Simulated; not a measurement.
# CdMo: what a guessed cell relaxes into, part 2 of 2

Aim: relax a trial structure of CdMo and see where it ends.

DFT PBE, scalar-relativistic, plane waves, PAW. The steps go on from the part before.

## Step 5: Relaxation on the finer mesh

The end of the coarse run is made exact in the group found at a tolerance of 0.06 Å and reduced to its primitive cell.

Contents of input.yaml:

```yaml
crystal:
  lattice:
    - [3.2828612191, 0.0, 0.0]
    - [0.0, 3.2828612191, 0.0]
    - [0.0, 0.0, 3.2828612191]
  atoms:
    - { symbol: Cd, position: [0.0, 0.0, 0.0] }
    - { symbol: Mo, position: [0.5, 0.5, 0.5] }
basis:
  ecutwfc: 420
kpoints:
  mp_grid: { grid: [16, 16, 16] }
hamiltonian:
  xc: pbe
scf:
  occupations: { method: gaussian, width: 0.1 }
output:
  forces: true
  stress: true
  eigenvalues: true
  write_density: true
  write_potential: true
  elf: true
  volumetric_format: npy
relax:
  adjacent_minimum: "off"
  f_tol: 0.01
  max_steps: 80
  cell: { stress_tol: 0.05 }
```

On the command line:

```
$ dft run input.yaml --threads 1 --pin off --max-ram 2048MiB --backend cpu --events-out ev --progress --plain --runs-dir out
```

Log:

```text
Warning: RAYON_NUM_THREADS=1 ignored (pool sized by the plan → 1); use --threads N
Engine: dft, aarch64-unknown-linux-gnu
Pseudopotentials: kind: paw
Pseudopotential: Cd, paw, valence charge 20, recommended cutoff 420 eV (normal), Cd.paw
Pseudopotential: Mo, paw, valence charge 14, recommended cutoff 420 eV (normal), Mo.paw
Functional definition: PBE
  parameter kappa = 0.804
  parameter beta = 0.06672455060314922
  exchange = pbe_x(kappa = kappa, mu = beta*pi^2/3)
  correlation = pbe_c(beta = beta)
Crystal: 2 atoms, lattice volume = 35.380 Å³
Basis set: ecut = 420 eV, 739 PW (Γ), exchange–correlation on 48×48×48 points (8 copies of the dense FFT grid, shifted against one another)
Bands: 21, of which v1, the nominal top of the filled ones, is band 17 counted from 1 (16 counted from 0)
Symmetry: 48 space group operations
Space group: Pm-3m (ITA 221), of the structure as read, at distance tolerance 3.3e-5 Å
k-points: 165 of 4096
Non-local potential: Cd, projectors of the file, l = 0: 3, l = 1: 2, l = 2: 2, l = 3: 1
Non-local potential: Mo, projectors of the file, l = 0: 3, l = 1: 2, l = 2: 2, l = 3: 1
PAW form: soft (Blöchl's): semilocal exchange-correlation on the pseudo side does not see the compensation charge
PAW one-centre angular grid: Cd, 590 points (default); XC on 64 Gauss nodes
PAW one-centre angular grid: Mo, 590 points (default); XC on 64 Gauss nodes
Initial density: superposition of atomic densities (neutral atoms: chi_scale 0, normalization atom), corrected by the library's trained network
Initial wavefunctions: pseudopotential atomic-orbital guess
Functional: x = pbe(κ = 0.804, μ = 0.2195149727645171), c = pbe(β = 0.06672455060314922)
SCF iter   1: F=—  HF=-13208.796080 eV  |F-HF|=—  |Δ(HF+E_count)|=         —  Δρ=5.48e-3  dr2=9.27e-3  ethr=1.77e-3  ⟨swp⟩=5.2  Hψ=13484  notcnv=0
preconditioner: auto → Kerker (q_TF=auto, 2.710 Å⁻¹)  [metal: Δε(μ)=0.004 eV  Ē_g=8.902 eV  σ=0.100 eV  W_gap=0.02  n_scr=18 (ndim 8)  ℏωp=26.5 eV  f_vac=0.000  D(μ)=2.46/eV (n_scr^D=26)]
SCF iter   2: F=—  HF=-13208.795483 eV  |F-HF|=—  |Δ(HF+E_count)|=   5.97e-4  Δρ=2.68e-3  dr2=1.50e-3  ethr=2.73e-5  ⟨swp⟩=1.9  Hψ=5258  notcnv=0
SCF iter   3: F=—  HF=-13208.795264 eV  |F-HF|=—  |Δ(HF+E_count)|=   2.19e-4  Δρ=6.31e-4  dr2=5.44e-5  ethr=4.41e-6  ⟨swp⟩=2.0  Hψ=3914  notcnv=0
SCF iter   4: F=—  HF=-13208.795303 eV  |F-HF|=—  |Δ(HF+E_count)|=   3.96e-5  Δρ=1.02e-4  dr2=2.22e-6  ethr=1.60e-7  ⟨swp⟩=1.1  Hψ=3478  notcnv=0
SCF iter   5: F=—  HF=-13208.795304 eV  |F-HF|=—  |Δ(HF+E_count)|=   2.72e-7  Δρ=3.45e-5  dr2=2.16e-7  ethr=6.54e-9  ⟨swp⟩=2.4  Hψ=6084  notcnv=0
SCF iter   6: F=-13208.795304 eV  HF=-13208.795304 eV  |F-HF|=3.78e-10  |Δ(HF+E_count)|=   5.08e-8  Δρ=5.71e-6  dr2=5.77e-9  ethr=2.94e-10  ⟨swp⟩=7.7  Hψ=19272  notcnv=0
SCF 1 converged in 6 iterations: F = -13208.795304 eV  dr2 = 5.77e-9
relax step   1: F+E_penalty+E_count = -13208.79530378 eV  Δ(F+E_penalty+E_count) = +0.000e0 eV  max|allowed force component| = 1.131e-29 eV/Å  Δτ_max = 0.0000 Å  P = +0.070 GPa  Ω = 35.380 Å³  (6 SCF iters, dr2 threshold 1.00e-7 eV, accepted)
Crystal: 2 atoms, lattice volume = 35.430 Å³
Initial density: handed on by an earlier stage of this run
Initial wavefunctions: those handed on with the density
iter 1 solved again at ethr=8.02e-9 eV; its pass at ethr=3.10e-3 eV (dr2=2.73e-6 eV) is discarded
SCF iter   1: F=—  HF=-13208.795256 eV  |F-HF|=—  |Δ(HF+E_count)|=         —  Δρ=1.06e-4  dr2=3.70e-6  ethr=8.02e-9  ⟨swp⟩=2.0  Hψ=17153  notcnv=0
preconditioner: auto → Kerker (q_TF=auto, 2.710 Å⁻¹)  [metal: Δε(μ)=0.002 eV  Ē_g=8.858 eV  σ=0.100 eV  W_gap=0.01  n_scr=18 (ndim 8)  ℏωp=26.5 eV  f_vac=0.000  D(μ)=2.47/eV (n_scr^D=26)]
SCF iter   2: F=—  HF=-13208.795276 eV  |F-HF|=—  |Δ(HF+E_count)|=   2.00e-5  Δρ=4.96e-5  dr2=7.78e-7  ethr=8.02e-9  ⟨swp⟩=2.0  Hψ=4300  notcnv=0
SCF iter   3: F=—  HF=-13208.795276 eV  |F-HF|=—  |Δ(HF+E_count)|=   1.73e-7  Δρ=1.45e-5  dr2=5.44e-8  ethr=2.29e-9  ⟨swp⟩=2.1  Hψ=4769  notcnv=0
SCF iter   4: F=-13208.795276 eV  HF=-13208.795276 eV  |F-HF|=4.82e-10  |Δ(HF+E_count)|=  1.78e-10  Δρ=3.80e-6  dr2=2.90e-9  ethr=3.64e-11  ⟨swp⟩=6.7  Hψ=17390  notcnv=0
SCF 2 converged in 4 iterations: F = -13208.795276 eV  dr2 = 2.90e-9
relax step   2: F+E_penalty+E_count = -13208.79527601 eV  Δ(F+E_penalty+E_count) = +2.777e-5 eV  max|allowed force component| = 3.800e-29 eV/Å  Δτ_max = 0.0000 Å  P = -0.135 GPa  Ω = 35.430 Å³  energy of the carried Pulay correction = -1.773e-5 eV  (4 SCF iters, dr2 threshold 1.24e-8 eV, rejected (line search))
Crystal: 2 atoms, lattice volume = 35.397 Å³
iter 1 solved again at ethr=3.55e-9 eV; its pass at ethr=3.10e-3 eV (dr2=1.21e-6 eV) is discarded
SCF iter   1: F=—  HF=-13208.795281 eV  |F-HF|=—  |Δ(HF+E_count)|=         —  Δρ=7.06e-5  dr2=1.64e-6  ethr=3.55e-9  ⟨swp⟩=2.0  Hψ=17157  notcnv=0
preconditioner: auto → Kerker (q_TF=auto, 2.710 Å⁻¹)  [metal: Δε(μ)=0.002 eV  Ē_g=8.863 eV  σ=0.100 eV  W_gap=0.01  n_scr=18 (ndim 8)  ℏωp=26.5 eV  f_vac=0.000  D(μ)=2.47/eV (n_scr^D=26)]
SCF iter   2: F=—  HF=-13208.795302 eV  |F-HF|=—  |Δ(HF+E_count)|=   2.04e-5  Δρ=3.18e-5  dr2=3.27e-7  ethr=3.55e-9  ⟨swp⟩=2.0  Hψ=4303  notcnv=0
SCF iter   3: F=—  HF=-13208.795301 eV  |F-HF|=—  |Δ(HF+E_count)|=   7.77e-8  Δρ=9.60e-6  dr2=2.40e-8  ethr=9.62e-10  ⟨swp⟩=2.0  Hψ=4715  notcnv=0
SCF iter   4: F=—  HF=-13208.795301 eV  |F-HF|=—  |Δ(HF+E_count)|=  3.22e-10  Δρ=2.50e-6  dr2=1.28e-9  ethr=7.06e-11  ⟨swp⟩=2.0  Hψ=4270  notcnv=0
SCF iter   5: F=—  HF=-13208.795301 eV  |F-HF|=—  |Δ(HF+E_count)|=  7.28e-11  Δρ=4.84e-7  dr2=5.30e-11  ethr=3.75e-12  ⟨swp⟩=2.8  Hψ=6088  notcnv=0
SCF iter   6: F=-13208.795301 eV  HF=-13208.795301 eV  |F-HF|=3.64e-12  |Δ(HF+E_count)|=  2.18e-11  Δρ=1.33e-7  dr2=5.09e-12  ethr=1.00e-12  ⟨swp⟩=5.0  Hψ=13340  notcnv=0
SCF 3 converged in 6 iterations: F = -13208.795301 eV  dr2 = 5.09e-12
relax step   3: F+E_penalty+E_count = -13208.79530144 eV  Δ(F+E_penalty+E_count) = +2.340e-6 eV  max|allowed force component| = 8.152e-30 eV/Å  Δτ_max = 0.0000 Å  P = -0.000 GPa  Ω = 35.397 Å³  energy of the carried Pulay correction = -6.080e-6 eV  (6 SCF iters, accepted)
Initial wavefunctions: pseudopotential atomic-orbital guess (no wavefunctions were taken with the density)
iter 1 solved again at ethr=3.96e-9 eV; its pass at ethr=3.10e-3 eV (dr2=1.35e-6 eV) is discarded
SCF iter   1: F=—  HF=-13208.795292 eV  |F-HF|=—  |Δ(HF+E_count)|=         —  Δρ=2.56e-6  dr2=4.32e-10  ethr=3.96e-9  ⟨swp⟩=4.1  Hψ=24225  notcnv=0
preconditioner: auto → Kerker (q_TF=auto, 2.710 Å⁻¹)  [metal: Δε(μ)=0.002 eV  Ē_g=8.864 eV  σ=0.100 eV  W_gap=0.01  n_scr=18 (ndim 8)  ℏωp=26.5 eV  f_vac=0.000  D(μ)=2.47/eV (n_scr^D=26)]
SCF iter   2: F=—  HF=-13208.795313 eV  |F-HF|=—  |Δ(HF+E_count)|=   2.09e-5  Δρ=1.17e-6  dr2=1.05e-10  ethr=1.27e-12  ⟨swp⟩=2.3  Hψ=6384  notcnv=0
SCF iter   3: F=-13208.795313 eV  HF=-13208.795313 eV  |F-HF|=0.00e0  |Δ(HF+E_count)|=  4.18e-11  Δρ=4.69e-7  dr2=1.91e-11  ethr=1.00e-12  ⟨swp⟩=4.3  Hψ=15173  notcnv=0
SCF 4 converged in 3 iterations: F = -13208.795313 eV  dr2 = 1.91e-11
relax step   4: F+E_penalty+E_count = -13208.79531289 eV  Δ(F+E_penalty+E_count) = -1.145e-5 eV  max|allowed force component| = 1.104e-29 eV/Å  Δτ_max = 0.0000 Å  P = -0.000 GPa  Ω = 35.397 Å³  stress off target by 3.42e-4 GPa  SCF on the basis re-selected at this cell (its energy is not comparable with the rows above)  (3 SCF iters)
basis re-selected at this cell: Δ(F+E_penalty+E_count) = -1.145e-5 eV, ΔP = -0.000 GPa vs the last step (what re-selecting the basis moved, of the pressure what is left beyond the Pulay correction that the steps carried, after the strain that the cell walked since its last selection, with what the two solves' SCF thresholds leave and, on support functions, any second-order correction that the steps lacked; it is no measure of the basis error at this ecutwfc). This SCF's stress stands 3.42e-4 GPa from its target on what of the cell is left free (relax.cell.stress_tol is 5.00e-2 GPa) and its largest allowed force component is 1.10e-29 eV/Å (relax.f_tol is 1.00e-2 eV/Å): within both
SCF converged after 3 iterations
Free energy (F): -13208.795313 eV
Harris-Foulkes:  -13208.795313 eV  (|F-HF|=0.00e0)
Internal energy: -13208.782975 eV  (E = F + TS)
E sigma→0 (E₀):  -13208.789144 eV
Entropy (-TS):   -0.012338 eV (-6.169 meV/atom)
Fermi energy:    17.949294 eV
--- Per-component energies (eV) ---
  E_band       = -411.033274
  E_kinetic    = 944.484950
  E_local      = -3586.165031  (includes V_loc(G=0)·N_el)
  E_nonlocal   = 174.889645
  E_hartree    = 1592.651646
  E_xc         = -360.447033
  E_vxc        = -451.031739  (∫ρ·V_xc dr)
  E_paw        = -7281.351963  (= ΣΔE_a)
  E_vpaw       = -678.514250  (= ΣTr[D̂ρ^β])
  E_aug_tail   = 0.000045  (compensation charges beyond the density's cutoff)
  E_ewald      = -4692.845235
  E_smearing   = -0.012338  (= −TS)
  E_closure    = 0.000000  (closes the sum)
  Σ components = -13208.795313   (vs F -13208.795313, Δ=0.00e0)
--- Forces (eV/Å), atoms counted from 1 ---
  atom   1  Cd    -0.00000000    -0.00000000    -0.00000000
  atom   2  Mo     0.00000000     0.00000000    -0.00000000
  max |Σ_I F_I| component: 1.16e-29 eV/Å
--- Stress (GPa, compression-positive) ---
       -0.000342      -0.000000      -0.000000
       -0.000000      -0.000342      -0.000000
       -0.000000      -0.000000      -0.000342
  P = ⅓ Tr σ = -0.0003 GPa (-0.003 kbar)
--- Band table (eV; the first three rows and the last of 165) ---
  k-point 0: bands = ["-84.5588", "-45.5931", "-45.5931", "-45.5931", "-42.9112", "-16.9059", "-16.9059", "-16.9059", "8.8537", "8.8537", "9.6281", "9.6281", "9.6281", "9.7130", "16.4100", "16.4100", "19.2636", "19.2636", "19.2636", "24.1542", "24.1542"]
  k-point 1: bands = ["-84.5587", "-45.5936", "-45.5931", "-45.5931", "-42.9106", "-16.9125", "-16.9054", "-16.9054", "8.8625", "8.8785", "9.6226", "9.6226", "9.6319", "9.7813", "16.3984", "16.4267", "19.1462", "19.1462", "19.2539", "23.8311", "24.3505"]
  k-point 2: bands = ["-84.5587", "-45.5948", "-45.5930", "-45.5930", "-42.9091", "-16.9315", "-16.9041", "-16.9041", "8.8878", "8.9480", "9.6071", "9.6071", "9.6430", "9.9862", "16.3651", "16.4618", "18.8475", "18.8475", "19.2264", "23.0568", "24.8859"]
  k-point 164: bands = ["-84.5575", "-45.6015", "-45.6015", "-45.6015", "-42.8767", "-17.0413", "-17.0413", "-17.0413", "9.1732", "9.1732", "9.1732", "10.1157", "10.1157", "14.8012", "14.8012", "14.8012", "20.1855", "20.1855", "20.6088", "23.9812", "23.9812"]
--- Relaxed structure (3 steps of the walk, 2 accepted, 1 SCFs on fresh bases) ---
  F+E_penalty+E_count = -13208.79531289 eV   max|allowed force component| = 1.104e-29 eV/Å   (the final SCF, on the basis selected at the relaxed cell)
  cell:  # Å, volume = 35.3971 Å³
    - [3.2833892120141255, 8.024708101613482e-35, 0.0]
    - [8.024708101613482e-36, 3.2833892120141255, 0.0]
    - [1.6049416203226965e-35, 0.0, 3.2833892120141255]
  atoms:
    - { symbol: Cd, position: [-6.113776912919494e-48, -1.1115958023489987e-47, -1.1115958023489989e-48] }
    - { symbol: Mo, position: [0.49999999999999994, 0.49999999999999994, 0.49999999999999994] }
```

It took 29 s on 1 thread of Arm Neoverse V1, shared host; peak memory 0.4 GiB.

Step by step:

| step | energy from step 1 (eV/cell) | largest force component (eV/Å) | pressure (GPa) | volume (Å³) |
| --- | --- | --- | --- | --- |
| 1 | 0.0000 | 0.0000 | 0.07 | 35.38 |
| 2 | 0.0000 | 0.0000 | -0.13 | 35.43 |
| 3 | 0.0000 | 0.0000 | 0.00 | 35.40 |
| 4 | 0.0000 | 0.0000 | 0.00 | 35.40 |

Step 1 is the start. Step 4 repeats the geometry before it on a plane-wave basis chosen anew for that cell, so its energy need not be comparable with the rows above. Step 2 was tried and not accepted.

|  | before | after | change |
| --- | --- | --- | --- |
| a (Å) | 3.283 | 3.283 | 0.0 % |
| b (Å) | 3.283 | 3.283 | 0.0 % |
| c (Å) | 3.283 | 3.283 | 0.0 % |
| volume (Å³/atom) | 17.69 | 17.70 | 0.0 % |
| shortest distance (Å) | 2.843 | 2.843 | 0.0 % |
| space group (0.01 Å) | Pm-3m | Pm-3m | same |

Forces and stress were held to the start's 48 operations: a distortion of lower symmetry was not tested.

Density in a lattice plane of the grid's cell (edges 3.28 and 3.28 Å, at 0.500 of the third edge), which holds Mo.

Values in e/Å³, 12 rows by 12 columns:
```
0.17 0.17 0.17 0.19 0.21 0.24 0.25 0.24 0.21 0.19 0.17 0.17
0.17 0.17 0.19 0.22 0.30 0.40 0.46 0.40 0.30 0.22 0.19 0.17
0.18 0.19 0.22 0.35 0.70 1.28 1.60 1.28 0.70 0.35 0.22 0.19
0.19 0.21 0.30 0.70 1.91 3.61 4.34 3.61 1.91 0.70 0.30 0.21
0.20 0.24 0.40 1.28 3.61 5.90 6.43 5.90 3.61 1.28 0.40 0.24
0.21 0.25 0.46 1.60 4.34 6.43 6.50 6.43 4.34 1.60 0.46 0.25
0.20 0.24 0.40 1.28 3.61 5.90 6.43 5.90 3.61 1.28 0.40 0.24
0.19 0.21 0.30 0.70 1.91 3.61 4.34 3.61 1.91 0.70 0.30 0.21
0.18 0.19 0.22 0.35 0.70 1.28 1.60 1.28 0.70 0.35 0.22 0.19
0.17 0.17 0.19 0.22 0.30 0.40 0.46 0.40 0.30 0.22 0.19 0.17
0.17 0.17 0.17 0.19 0.21 0.24 0.25 0.24 0.21 0.19 0.17 0.17
0.17 0.17 0.17 0.18 0.19 0.20 0.21 0.20 0.19 0.18 0.17 0.17
```
Columns run along the first of these edges and rows up along the second, over one cell in 12 and 12 even steps from the bottom left corner. Atoms in the plane (fractional): Mo at (0.50, 0.50).

ELF in the same plane.

Ten even steps from '0' (0.18) to '9' (0.75):
```
111122222222322222222111
111111111111111111111111
111111000011111000011111
221100000123332100000112
222100002356665320000122
322100024689998642000122
322101257899999875210122
332112478998889987421123
332113689975457998631123
332113699974347999631123
332113689975457998631123
332112478998889987421123
322101257899999875210122
322100024689998642000122
222100002356665320000122
221100000123332100000112
111111000011111000011111
111111111111111111111111
111122222222322222222111
111122233333333333222111
```
Columns run along the first of these edges and rows up along the second, over one cell in 24 and 20 even steps from the bottom left corner. Atoms in the plane (fractional): Mo at (0.50, 0.50).

Both are smooth fields of the valence electrons: close to the nuclei they are not physical.

## Step 6: Outcome

This closing draws on all 2 parts. Changes of volume or cell count from the first structure of part 1.

| quantity | value |
| --- | --- |
| symmetry at the end (tolerance 0.05 Å) | space group Pm-3m (No. 221) |
| conventional cell | a = 3.283 Å, b = 3.283 Å, c = 3.283 Å, α = 90.00°, β = 90.00°, γ = 90.00° |
| volume | 17.70 Å³/atom |
| energy over the elements | +0.84 eV/atom |
| gap on the mesh | none (metal) |

In words: The space group Pm-3m (No. 221) is kept, and the volume per atom shrinks by 25.1 % from the first guess. The formation energy is positive, so the separate elements lie lower. No finished test with a distortion of lower symmetry is shown, so the end may be a saddle point. Other magnetic orders were not searched.
